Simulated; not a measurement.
# Ga3Pt2: a trial structure relaxed, part 3 of 3

The task: take a trial cell of Ga3Pt2 to zero force and stress.

DFT PBE, scalar-relativistic, plane waves, PAW.

### Step 4. Full relaxation

The end of the coarse run is made exact in the group found at a tolerance of 0.06 Å and reduced to its primitive cell.

input.yaml

```yaml
crystal:
  lattice:
    - [5.0173816324, 0.0, 0.0]
    - [0.0, 5.0173816324, 0.0]
    - [0.0, 0.0, 4.8660916345]
  atoms:
    - { symbol: Ga, position: [0.5, 0.5, 0.0] }
    - { symbol: Ga, position: [0.0, 0.5, 0.5] }
    - { symbol: Ga, position: [0.5, 0.0, 0.5] }
    - { symbol: Pt, position: [0.5, 0.5, 0.5] }
    - { symbol: Pt, position: [0.0, 0.0, 0.5] }
basis:
  ecutwfc: 420
kpoints:
  mp_grid: { grid: [8, 8, 8] }
hamiltonian:
  xc: pbe
scf:
  occupations: { method: gaussian, width: 0.1 }
output:
  forces: true
  stress: true
  eigenvalues: true
relax:
  adjacent_minimum: "off"
  f_tol: 0.01
  max_steps: 80
  cell: { stress_tol: 0.05 }
```

Run with:

```sh
dft run input.yaml --threads 1 --pin off --max-ram 2560MiB --backend cpu --events-out ev --progress --plain --runs-dir out
```

The program printed, cut to the lines that bear on the results:

```text
Warning: RAYON_NUM_THREADS=1 ignored (pool sized by the plan → 1); use --threads N
[...]
Pseudopotentials: kind: paw
Pseudopotential: Ga, paw, valence charge 13, recommended cutoff 420 eV (normal), Ga.paw
Pseudopotential: Pt, paw, valence charge 18, recommended cutoff 420 eV (normal), Pt.paw
Functional definition: PBE
[...]
Crystal: 5 atoms, lattice volume = 122.500 Å³
[...]
  cell:  # Å, volume = 122.4641 Å³
    - [5.012053020571109, -4.864215177693939e-35, 0.0]
    - [-4.864215177693939e-35, 5.012053020571109, 0.0]
    - [0.0, 0.0, 4.875033756723589]
  atoms:
    - { symbol: Ga, position: [0.5, 0.5, 0.0] }
    - { symbol: Ga, position: [8.696637708551454e-37, 0.5, 0.49999999999999994] }
    - { symbol: Ga, position: [0.5, 5.99768117831138e-38, 0.49999999999999994] }
    - { symbol: Pt, position: [0.5, 0.5, 0.49999999999999994] }
    - { symbol: Pt, position: [-2.5490145007823238e-37, -1.499420294577837e-38, 0.49999999999999994] }
```

Wall time 98 s (1 thread of Intel Xeon Platinum 8259CL at 2.50GHz (Skylake/Cascade Lake), shared host); peak memory 0.64 GiB.

Step by step:

| step | E - E(step 1) (eV/cell) | largest force component (eV/Å) | pressure (GPa) | volume (Å³) |
| --- | --- | --- | --- | --- |
| 1 | 0.0000 | 0.0000 | -0.06 | 122.50 |
| 2 | -0.0004 | 0.0000 | 0.02 | 122.46 |
| 3 | -0.0004 | 0.0000 | 0.02 | 122.46 |

Step 1 is the start. Step 3 repeats the geometry before it on a plane-wave basis chosen anew for that cell, so its energy need not be comparable with the rows above.

|  | before | after | change |
| --- | --- | --- | --- |
| a (Å) | 5.017 | 5.012 | -0.1 % |
| b (Å) | 5.017 | 5.012 | -0.1 % |
| c (Å) | 4.866 | 4.875 | +0.2 % |
| volume (Å³/atom) | 24.50 | 24.49 | 0.0 % |
| shortest distance (Å) | 2.433 | 2.438 | +0.2 % |
| space group (0.01 Å) | P4/mmm | P4/mmm | same |

The run keeps the 16 symmetry operations of the start, so it could not have lowered the symmetry.

### Step 5. Outcome

This closing draws on all 3 parts. Changes of volume or cell count from the first structure of part 1.

```
                              quantity                                                                      value
symmetry at the end (tolerance 0.05 Å)                                               space group P4/mmm (No. 123)
                     conventional cell  a = 5.012 Å, b = 5.012 Å, c = 4.875 Å, α = 90.00°, β = 90.00°, γ = 90.00°
                                volume                                                              24.49 Å³/atom
              energy over the elements                                                              -0.18 eV/atom
                       gap on the mesh                                                               none (metal)
```

**Reading.** The space group P4/mmm (No. 123) is kept, and the volume per atom grows by 46.1 % from the first guess. A negative formation energy is needed for stability but isn't enough; other structures and compounds were not set against it here. No finished test with a distortion of lower symmetry is shown, so the end may be a saddle point. Spin-orbit coupling is left out for Pt.
